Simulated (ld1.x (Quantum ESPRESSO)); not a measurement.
# Eu: generating and testing an ultrasoft potential

Task: generate the file, and judge it by its errors in other configurations, its logarithmic derivatives, its ghosts and its cutoff.

The numbers are computed with ld1.x (Quantum ESPRESSO) 7.5 (LDA (PW92), scalar-relativistic, spin-unpolarised reference atom).

## Step 1: The atom and the settings

The settings as typed:

| Quantity | Value |
| --- | --- |
| element | europium (Eu, Z = 63) |
| type | ultrasoft |
| frozen core | [Kr] 4d10 |
| valence charge | 17 |
| reference configuration | 4f7 5s2 5p6 5d0 6s2 6p0 |
| partial waves | 5s (bound): rcut 1.85, rcutus 2.30 bohr; 6s (bound): rcut 1.85, rcutus 2.30 bohr; 5p (bound): rcut 2.85, rcutus 3.20 bohr; 6p (bound, empty): rcut 2.85, rcutus 3.20 bohr; 5d (bound, empty): rcut 1.95, rcutus 2.55 bohr; 5d channel at 0.8 Ry: rcut 1.95, rcutus 2.55 bohr; 4f (bound): rcut 1.15, rcutus 1.25 bohr; 4f channel at 1.8 Ry: rcut 1.15, rcutus 1.25 bohr |
| local potential | all-electron potential smoothed inside 0.95 bohr (lloc = -1) |
| core correction | a·sin(br)/r model core, default radius (core density twice the valence density) |
| augmentation charge | PSQ, inside the norm-conserving radii |

The nodes and maxima of the atom's own shells, from an earlier all-electron run, set the scale for the radii.

All-electron outer shells of the reference configuration (LDA (PW92), scalar-relativistic, ld1.x):

```csv
shell,level (eV),outermost node (bohr),outermost maximum (bohr)
4p,-257.76,0.30,0.55
4d,-134.70,0.27,0.57
5s,-44.80,0.67,1.23
5p,-23.88,0.72,1.41
6s,-3.76,1.66,3.56
4f,-2.92,–,0.59
5d,-1.71,0.82,2.19
6p,-1.24,2.02,4.93
```

## Step 2: Generation

The input, Eu.in:

```
 &input
   title='Eu', zed=63., rel=1, dft='PW', iswitch=3,
   config='[Xe] 4f7 5d0 6s2 6p0',
   nld=4, rlderiv=3.50, eminld=-5.0, emaxld=5.0, deld=0.02
 /
 &inputp
   pseudotype=3, tm=.true., lloc=-1, rcloc=0.95,
   nlcc=.true.,
   which_augfun='PSQ', rmatch_augfun_nc=.true.,
   file_pseudopw='Eu.UPF', file_wfcaegen='ae.wfc', file_wfcncgen='nc.wfc', file_beta='beta', file_chi='chi', file_wfcusgen='us.wfc'
 /
8
5S  1  0   2.00   0.00  1.85  2.30  0.0
6S  2  0   2.00   0.00  1.85  2.30  0.0
5P  2  1   6.00   0.00  2.85  3.20  0.0
6P  3  1   0.00   0.00  2.85  3.20  0.0
5D  3  2   0.00   0.00  1.95  2.55  0.0
5D  3  2   0.00   0.80  1.95  2.55  0.0
4F  4  3   7.00   0.00  1.15  1.25  0.0
4F  4  3   0.00   1.80  1.15  1.25  0.0
 &test
   configts(1)='4f7 5s2 5p6 5d0 6s2 6p0'
 /
```

Launch:

```bash
ld1.x < Eu.in > Eu.out
```

The output, Eu.out (without the banner and most projector matrices):

```text
     Program LD1 v.7.5
     --------------------------- All-electron run ----------------------------

     Eu
     scalar relativistic calculation

     atomic number is 63.00
     dft =PW   lsd =0 sic =0 latt =0  beta=0.20 tr2=1.0E-14
     Exchange-correlation= PW
                           (   1   4   0   0   0   0   0)
     mesh =1261 r(mesh) = 100.16965 a.u. xmin = -7.00 dx = 0.01250
     1 Ry =  13.60569312 eV, c = 137.03599908

     n l     nl                  e(Ry)          e(Ha)          e(eV)
     1 0     1S 1( 2.00)     -3551.8301     -1775.9150    -48325.1098
     2 0     2S 1( 2.00)      -583.3346      -291.6673     -7936.6710
     2 1     2P 1( 6.00)      -519.9545      -259.9773     -7074.3417
     3 0     3S 1( 2.00)      -128.3253       -64.1627     -1745.9549
     3 1     3P 1( 6.00)      -108.6015       -54.3007     -1477.5987
     4 0     4S 1( 2.00)       -25.4370       -12.7185      -346.0873
     4 1     4P 1( 6.00)       -18.9448        -9.4724      -257.7570
     3 2     3D 1(10.00)       -82.1746       -41.0873     -1118.0420
     5 0     5S 1( 2.00)        -3.2924        -1.6462       -44.7948
     5 1     5P 1( 6.00)        -1.7548        -0.8774       -23.8753
     4 2     4D 1(10.00)        -9.8999        -4.9500      -134.6952
     4 3     4F 1( 7.00)        -0.2145        -0.1072        -2.9177
     5 2     5D 1( 0.00)        -0.1259        -0.0629        -1.7125
     6 0     6S 1( 2.00)        -0.2767        -0.1383        -3.7646
     6 1     6P 1( 0.00)        -0.0914        -0.0457        -1.2436

     final scf error:  6.5E-15 reached in  37 iterations

     Etot =  -21673.361123 Ry,  -10836.680561 Ha, -294881.100381 eV

     Ekin =   23215.548818 Ry,   11607.774409 Ha,  315863.632894 eV
     Encl =  -52843.674938 Ry,  -26421.837469 Ha, -718974.824694 eV
     Eh   =    8423.955809 Ry,    4211.977905 Ha,  114613.757626 eV
     Exc  =    -469.190812 Ry,    -234.595406 Ha,   -6383.666205 eV

     normalization and overlap integrals

     s(1S/1S) =  1.000000  <r> =   0.0223  <r2> =    0.0007  r(max) =   0.0142
     s(2S/2S) =  1.000000  <r> =   0.0952  <r2> =    0.0107  r(max) =   0.0806
     s(2P/2P) =  1.000000  <r> =   0.0839  <r2> =    0.0086  r(max) =   0.0652
     s(3S/3S) =  1.000000  <r> =   0.2498  <r2> =    0.0713  r(max) =   0.2304
     s(3P/3P) =  1.000000  <r> =   0.2482  <r2> =    0.0714  r(max) =   0.2247
     s(4S/4S) =  1.000000  <r> =   0.5663  <r2> =    0.3621  r(max) =   0.5256
     s(4P/4P) =  1.000000  <r> =   0.5997  <r2> =    0.4093  r(max) =   0.5526
     s(3D/3D) =  1.000000  <r> =   0.2260  <r2> =    0.0601  r(max) =   0.1839
     s(5S/5S) =  1.000000  <r> =   1.3796  <r2> =    2.1448  r(max) =   1.2298
     s(5P/5P) =  1.000000  <r> =   1.6321  <r2> =    3.0372  r(max) =   1.4111
     s(4D/4D) =  1.000000  <r> =   0.6545  <r2> =    0.4974  r(max) =   0.5737
     s(4F/4F) =  1.000001  <r> =   0.9767  <r2> =    1.3448  r(max) =   0.5882
     s(5D/5D) =  1.000000  <r> =   3.3092  <r2> =   13.8159  r(max) =   2.1855
     s(6S/6S) =  1.000000  <r> =   4.2075  <r2> =   20.1456  r(max) =   3.5586
     s(6P/6P) =  1.000000  <r> =   5.9225  <r2> =   40.3344  r(max) =   4.9252

     ------------------------ End of All-electron run ------------------------

     --------------------- Generating US pseudopotential ---------------------

      Generating local potential from pseudized AE potential:
      Matching radius rcloc =   0.9500

      Local pseudo, rcloc= 0.958 Estimated cut-off energy=    26.98 Ry

      Computing core charge for nlcc:

       r > 0.87 : true rho core
       r < 0.87 : rho core = a sin(br)/r    a=  34.85  b=   3.07

      Integrated core pseudo-charge :  13.02
      Wfc-us  5S rcutus= 2.298  Estimated cut-off energy=    10.53 Ry
      Wfc-us  6S rcutus= 2.298  Estimated cut-off energy=    21.31 Ry
      Wfc-us  5P rcutus= 3.180  Estimated cut-off energy=     8.72 Ry
      Wfc-us  6P rcutus= 3.180  Estimated cut-off energy=    16.40 Ry
      Wfc-us  5D rcutus= 2.539  Estimated cut-off energy=    17.39 Ry
      Wfc-us  5D rcutus= 2.539  Estimated cut-off energy=    21.03 Ry
      Wfc-us  4F rcutus= 1.261  Estimated cut-off energy=    99.20 Ry
      Wfc-us  4F rcutus= 1.261  Estimated cut-off energy=   143.72 Ry

     Q pseudized with Bessel functions
     Expected ecutrho=     506.2068 due to l1=  3   l2=  3

     ------------------- End of pseudopotential generation -------------------

     [... the all-electron block is printed once more ...]


     Computing logarithmic derivative in   3.49256
     Computing logarithmic derivative in   3.49256
     Computing the partial wave expansion
     R is outside the sphere for l=    0 j= 0.00
     R is outside the sphere for l=    0 j= 0.00
     R is outside the sphere for l=    1 j= 0.00
     R is outside the sphere for l=    1 j= 0.00
     R is outside the sphere for l=    2 j= 0.00
     R is outside the sphere for l=    2 j= 0.00
     R is outside the sphere for l=    3 j= 0.00
     R is outside the sphere for l=    3 j= 0.00

     ---------------------- Testing the pseudopotential ----------------------

     Eu
     scalar relativistic calculation

     atomic number is 63.00   valence charge is 17.00
     dft =PW   lsd =0 sic =0 latt =0  beta=0.20 tr2=1.0E-14
     mesh =1261 r(mesh) = 100.16965 xmin = -7.00 dx = 0.01250

     n l     nl             e AE (Ry)        e PS (Ry)    De AE-PS (Ry)
     4 3     4F   1( 7.00)       -0.21445       -0.21440       -0.00005
     1 0     5S   1( 2.00)       -3.29236       -3.29235       -0.00001
     2 1     5P   1( 6.00)       -1.75480       -1.75479       -0.00001
     3 2     5D   1( 0.00)       -0.12587       -0.12583       -0.00004
     2 0     6S   1( 2.00)       -0.27670       -0.27669       -0.00000
     3 1     6P   1( 0.00)       -0.09140       -0.09140        0.00000

     eps = 5.1E-15  iter =  8

     Etot =  -21673.361123 Ry,  -10836.680561 Ha, -294881.100381 eV
     Etotps =  -233.961797 Ry,    -116.980899 Ha,   -3183.212418 eV

     Ekin =      67.174987 Ry,      33.587493 Ha,     913.962253 eV
     Encl =    -608.568638 Ry,    -304.284319 Ha,   -8279.998139 eV
     Ehrt =     188.401358 Ry,      94.200679 Ha,    2563.331060 eV
     Ecxc =     -62.557739 Ry,     -31.278869 Ha,    -851.141395 eV
     (Ecc =     -30.348898 Ry,     -15.174449 Ha,    -412.917798 eV)
     Epseu=     181.588235 Ry,      90.794118 Ha,    2470.633803 eV

     ---------------------- End of pseudopotential test ----------------------
```

Run time: 3.1 s. Hardware: 1 thread of Neoverse-V2, shared host. (Generation and the later configuration tests together.)

All-electron and pseudo partial waves u(r) = r·R(r), from the program's wave files:

| r (bohr) | 6s AE | 6s PS | 4f AE | 4f PS |
| --- | --- | --- | --- | --- |
| 0.160 | -0.0952 | -0.1879 | 0.2173 | 0.0048 |
| 0.320 | 0.0614 | -0.3522 | 0.7161 | 0.0642 |
| 0.480 | 0.1488 | -0.4733 | 0.9837 | 0.2439 |
| 0.640 | 0.0156 | -0.5389 | 1.0192 | 0.5115 |
| 0.800 | -0.1431 | -0.5461 | 0.9456 | 0.7320 |
| 0.960 | -0.2353 | -0.5002 | 0.8373 | 0.7958 |
| 1.120 | -0.2511 | -0.4132 | 0.7262 | 0.7258 |
| 1.280 | -0.2094 | -0.3007 | 0.6247 | 0.6247 |
| 1.440 | -0.1328 | -0.1779 | 0.5360 | 0.5360 |
| 1.600 | -0.0395 | -0.0572 | 0.4603 | 0.4603 |
| 1.760 | 0.0579 | 0.0536 | 0.3962 | 0.3962 |
| 1.920 | 0.1514 | 0.1516 | 0.3422 | 0.3422 |
| 2.080 | 0.2364 | 0.2369 | 0.2967 | 0.2967 |
| 2.240 | 0.3108 | 0.3109 | 0.2582 | 0.2582 |
| 2.400 | 0.3738 | 0.3738 | 0.2257 | 0.2257 |
| 2.560 | 0.4255 | 0.4255 | 0.1980 | 0.1980 |
| 2.720 | 0.4668 | 0.4668 | 0.1744 | 0.1744 |
| 2.880 | 0.4985 | 0.4985 | 0.1541 | 0.1541 |
| 3.040 | 0.5215 | 0.5215 | 0.1367 | 0.1367 |
| 3.200 | 0.5372 | 0.5372 | 0.1217 | 0.1217 |
| 3.360 | 0.5462 | 0.5462 | 0.1087 | 0.1087 |
| 3.520 | 0.5497 | 0.5497 | 0.0973 | 0.0973 |
| 3.680 | 0.5484 | 0.5484 | 0.0873 | 0.0873 |
| 3.840 | 0.5430 | 0.5430 | 0.0786 | 0.0786 |
| 4.000 | 0.5342 | 0.5342 | 0.0708 | 0.0708 |
| 4.160 | 0.5227 | 0.5227 | 0.0640 | 0.0640 |

(Continued in part 2 of 2.)
